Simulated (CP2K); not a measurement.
**Si2NH6Cl (SMILES N[SiH]([SiH3])Cl): PBE/TZV2P-MOLOPT-PBE-GTH (core potential)**

What is the energy change on altering one bond length of Si2NH6Cl at PBE/TZV2P-MOLOPT-PBE-GTH (core potential)? 

Program for the calculation: CP2K 2026.2.

1 further run of the same task is left out (set aside as unsound or not needed).

### Step 1. The system as given

The species is Si2NH6Cl (10 atoms), meant as a singlet with charge 0. As SMILES, `N[SiH]([SiH3])Cl`. The shape is that of a PBE0-D4/def2-TZVP optimisation. This is one conformer, not always the lowest.

Bond lengths: N1–Si2 1.706 Å, Si2–Si3 2.336 Å, Si2–Cl4 2.083 Å, N1–H5 1.008 Å, N1–H6 1.008 Å, Si2–H7 1.482 Å, Si3–H8 1.486 Å, Si3–H9 1.489 Å, Si3–H10 1.488 Å. Some angles: N1–Si2–Si3 109.4°, N1–Si2–Cl4 114.5°, Si3–Si2–Cl4 106.1°, N1–Si2–H7 107.1°, Si3–Si2–H7 114.7°, Cl4–Si2–H7 105.1°, Si2–N1–H5 120.5°, Si2–N1–H6 120.3°, Si2–Si3–H8 110.2°, Si2–Si3–H9 108.8°.

### Step 2. A single-point energy at PBE/TZV2P-MOLOPT-PBE-GTH (core potential)

Contents of run.inp:

```
&FORCE_EVAL
   METHOD QS
   &DFT
      BASIS_SET_FILE_NAME BASIS_MOLOPT_UZH
      POTENTIAL_FILE_NAME POTENTIAL_UZH
      &QS
         METHOD GPW
         EPS_DEFAULT 1.0E-10
      &END
      ! plane-wave cutoff in Ry
      &MGRID
         CUTOFF 400
         REL_CUTOFF 50
         NGRIDS 4
      &END
      &POISSON
         PERIODIC NONE
         POISSON_SOLVER MULTIPOLE
      &END
      ! SCF settings
      &SCF
         SCF_GUESS ATOMIC
         EPS_SCF 1.0E-06
         MAX_SCF 150
         ADDED_MOS 3
         &DIAGONALIZATION
            ALGORITHM STANDARD
         &END
         &MIXING
            METHOD BROYDEN_MIXING
            ALPHA 0.2
            NBUFFER 4
         &END
      &END
      ! exchange and correlation
      &XC
         &XC_FUNCTIONAL PBE
         &END
      &END
      ! extra output
      &PRINT
         &MOMENTS
            PERIODIC F
            REFERENCE COM
            MAX_MOMENT 1
         &END
         &MO ON
            ENERGIES T
            OCCUPATION_NUMBERS T
            NDIGITS 6
            &EACH
               QS_SCF 0
            &END
            ADD_LAST NUMERIC
         &END
         &HIRSHFELD OFF
         &END
      &END
   &END
   ! structure
   &SUBSYS
      &CELL
         ABC 10.6 11.8 11.1
         PERIODIC NONE
      &END
      &COORD
         N      4.652950     7.630550     4.957750
         Si     5.064650     6.014550     4.599650
         Si     5.831350     4.959350     6.537950
         Cl     3.483750     4.854350     3.895950
         H      4.086550     7.847450     5.762250
         H      4.495750     8.292450     4.213850
         H      6.042450     6.050150     3.486150
         H      6.025550     3.507550     6.289450
         H      4.817250     5.136350     7.613850
         H      7.116250     5.557550     6.989750
      &END
      &KIND N
         BASIS_SET TZV2P-MOLOPT-PBE-GTH-q5
         POTENTIAL GTH-PBE-q5
      &END
      &KIND Si
         BASIS_SET TZV2P-MOLOPT-PBE-GTH-q4
         POTENTIAL GTH-PBE-q4
      &END
      &KIND Cl
         BASIS_SET TZV2P-MOLOPT-PBE-GTH-q7
         POTENTIAL GTH-PBE-q7
      &END
      &KIND H
         BASIS_SET TZV2P-MOLOPT-PBE-GTH-q1
         POTENTIAL GTH-PBE-q1
      &END
   &END
&END

&GLOBAL
   PROJECT run
   RUN_TYPE ENERGY
   PRINT_LEVEL MEDIUM
&END
```

Run with:

```sh
$ OMP_NUM_THREADS=1 cp2k.psmp -i run.inp -o run.out
```

What it wrote, shortened:

```text
CP2K| version string:                                       CP2K version 2026.2
[...]
 GLOBAL| Method name                                                        CP2K
[...]
 GLOBAL| Run type                                                         ENERGY
[...]
 DFT| Spin restricted Kohn-Sham (RKS) calculation                            RKS
 DFT| Multiplicity                                                             1
[...]
 DFT| Charge                                                                   0
[...]
 FUNCTIONAL| PBE:
 QS| Method:                                                                 GPW
[...]
 QS| Density cutoff [a.u.]:                                                200.0
[...]
 QS| Relative density cutoff [a.u.]:                                        25.0
[...]
                             - Atoms:                                         10
[...]
                             - Spherical basis functions:                    200
[...]
 Number of electrons:                                                         26
[...]
     1 NoMix/Diag. 0.20E+00    1.5     0.68222292       -35.9258245606 -3.59E+01
[...]
    34 Broy./Diag. 0.20E+00    1.8     0.00000069       -36.3934090882  3.68E-06
  *** SCF run converged in    34 steps ***
[...]
  Overlap energy of the core charge distribution:               0.00000026506580
  Self energy of the core charge distribution:                -87.50380129951256
  Core Hamiltonian energy:                                     22.48379233844278
  Hartree energy:                                              38.63542682538368
  Exchange-correlation energy:                                -10.00882721759704
  Total energy:                                               -36.39340908821737
[...]
                     Mulliken Population Analysis
 #  Atom  Element  Kind  Atomic population                           Net charge
       1     N        1          5.300775                             -0.300775
       2     Si       2          3.438295                              0.561705
       3     Si       2          3.724126                              0.275874
       4     Cl       3          7.319491                             -0.319491
       5     H        4          0.930486                              0.069514
       6     H        4          0.926924                              0.073076
       7     H        4          1.095900                             -0.095900
       8     H        4          1.085778                             -0.085778
       9     H        4          1.090347                             -0.090347
      10     H        4          1.087878                             -0.087878
 # Total charge                             26.000000                 -0.000000
[...]
  Dipole moment [Debye]
    X=  0.2062166E+00 Y=  0.1826433E+01 Z=  0.5575296E+00  Total=      1.9207351
 ENERGY| Total FORCE_EVAL ( QS ) energy [hartree]            -36.393409088217368
[...]
```

It took 61 s on 1 thread of Arm Neoverse V2, shared host; peak memory 1.5 GiB.

### Step 3. The distorted shape

Contents of molecule.xyz:

```xyz
10

N     -0.597501     2.366308    -0.352349
Si    -0.185801     0.750308    -0.710449
Si     0.580899    -0.304892     1.227851
Cl    -1.766701    -0.409892    -1.414149
H     -1.163901     2.583208     0.452151
H     -0.754701     3.028208    -1.096249
H      0.791999     0.785908    -1.823949
H      0.872200    -2.482600     0.855100
H     -0.433201    -0.127892     2.303751
H      1.865799     0.293308     1.679651
```

Contents of mol.inp:

```
&GLOBAL
  PROJECT_NAME mol
  RUN_TYPE ENERGY
  PRINT_LEVEL MEDIUM
&END GLOBAL

&FORCE_EVAL
  METHOD QS
  &DFT
    BASIS_SET_FILE_NAME BASIS_MOLOPT_UZH
    POTENTIAL_FILE_NAME POTENTIAL_UZH
    &QS
      METHOD GPW
      EPS_DEFAULT 1.0E-10
    &END QS
    &MGRID
      CUTOFF 400
      REL_CUTOFF 50
      NGRIDS 4
    &END MGRID
    &POISSON
      PERIODIC NONE
      POISSON_SOLVER MULTIPOLE
    &END POISSON
    &SCF
      SCF_GUESS ATOMIC
      EPS_SCF 1.0E-06
      MAX_SCF 150
      ADDED_MOS 5
      &DIAGONALIZATION
        ALGORITHM STANDARD
      &END DIAGONALIZATION
      &MIXING
        METHOD PULAY_MIXING
        ALPHA 0.3
        NBUFFER 4
      &END MIXING
    &END SCF
    &XC
      &XC_FUNCTIONAL PBE
      &END XC_FUNCTIONAL
    &END XC
    &PRINT
      &MOMENTS
        PERIODIC F
        REFERENCE COM
        MAX_MOMENT 1
      &END MOMENTS
      &MO ON
        ENERGIES T
        OCCUPATION_NUMBERS T
        NDIGITS 6
        &EACH
          QS_SCF 0
        &END EACH
        ADD_LAST NUMERIC
      &END MO
      &HIRSHFELD OFF
      &END HIRSHFELD
    &END PRINT
  &END DFT
  &SUBSYS
    &CELL
      ABC 10.6 12.5 11.1
      PERIODIC NONE
    &END CELL
    &TOPOLOGY
      COORD_FILE_NAME molecule.xyz
      COORD_FILE_FORMAT XYZ
      &CENTER_COORDINATES
      &END CENTER_COORDINATES
    &END TOPOLOGY
    &KIND N
      BASIS_SET TZV2P-MOLOPT-PBE-GTH-q5
      POTENTIAL GTH-PBE-q5
    &END KIND
    &KIND Si
      BASIS_SET TZV2P-MOLOPT-PBE-GTH-q4
      POTENTIAL GTH-PBE-q4
    &END KIND
    &KIND Cl
      BASIS_SET TZV2P-MOLOPT-PBE-GTH-q7
      POTENTIAL GTH-PBE-q7
    &END KIND
    &KIND H
      BASIS_SET TZV2P-MOLOPT-PBE-GTH-q1
      POTENTIAL GTH-PBE-q1
    &END KIND
  &END SUBSYS
&END FORCE_EVAL
```

Run with:

```sh
$ OMP_NUM_THREADS=1 cp2k.psmp -i mol.inp -o mol.out
```

What it wrote, shortened:

```text
CP2K| version string:                                       CP2K version 2026.2
[...]
 GLOBAL| Method name                                                        CP2K
[...]
 GLOBAL| Run type                                                         ENERGY
[...]
 DFT| Spin restricted Kohn-Sham (RKS) calculation                            RKS
 DFT| Multiplicity                                                             1
[...]
 DFT| Charge                                                                   0
[...]
 FUNCTIONAL| PBE:
 QS| Method:                                                                 GPW
[...]
 QS| Density cutoff [a.u.]:                                                200.0
[...]
 QS| Relative density cutoff [a.u.]:                                        25.0
[...]
                             - Atoms:                                         10
[...]
                             - Spherical basis functions:                    200
[...]
 Number of electrons:                                                         26
[...]
     1 NoMix/Diag. 0.30E+00    1.6     0.68045247       -35.8689454948 -3.59E+01
[...]
    30 Pulay/Diag. 0.30E+00    1.9     0.00000086       -36.3259383470 -6.11E-07
  *** SCF run converged in    30 steps ***
[...]
  Overlap energy of the core charge distribution:               0.00000025594876
  Self energy of the core charge distribution:                -87.50380129951256
  Core Hamiltonian energy:                                     22.26066842414118
  Hartree energy:                                              38.81784297744635
  Exchange-correlation energy:                                 -9.90064870507241
  Total energy:                                               -36.32593834704866
[...]
  Dipole moment [Debye]
    X= -0.2998379E-01 Y=  0.2801903E+01 Z=  0.5521372E+00  Total=      2.8559443
 ENERGY| Total FORCE_EVAL ( QS ) energy [hartree]            -36.325938347048663
[...]
```

Run time: 56 s. Hardware: 1 thread of Arm Neoverse V2, shared host; peak memory 1.5 GiB.

### Step 4. Summary of results

At PBE/TZV2P-MOLOPT-PBE-GTH (core potential):

| quantity | value |
| --- | --- |
| first shape: total energy | -36.39341 Eh |
| first shape: dipole moment | 1.92 D |
| first shape: HOMO energy | -6.58 eV |
| first shape: LUMO energy | -1.04 eV |
| first shape: HOMO–LUMO gap | 5.55 eV |
| distorted shape: total energy | -36.32594 Eh |
| distorted shape: dipole moment | 2.86 D |
| distorted shape: HOMO energy | -6.64 eV |
| distorted shape: LUMO energy | -2.56 eV |
| distorted shape: HOMO–LUMO gap | 4.08 eV |
| energy change with the Si3–H8 bond stretched from 1.486 to 2.228 Å | 1.836 eV |

What this shows: With the Si3–H8 bond stretched from 1.486 to 2.228 Å the energy rises by 1.84 eV (42 kcal/mol). The first shape isn't relaxed at this level, so the change isn't measured from a minimum.
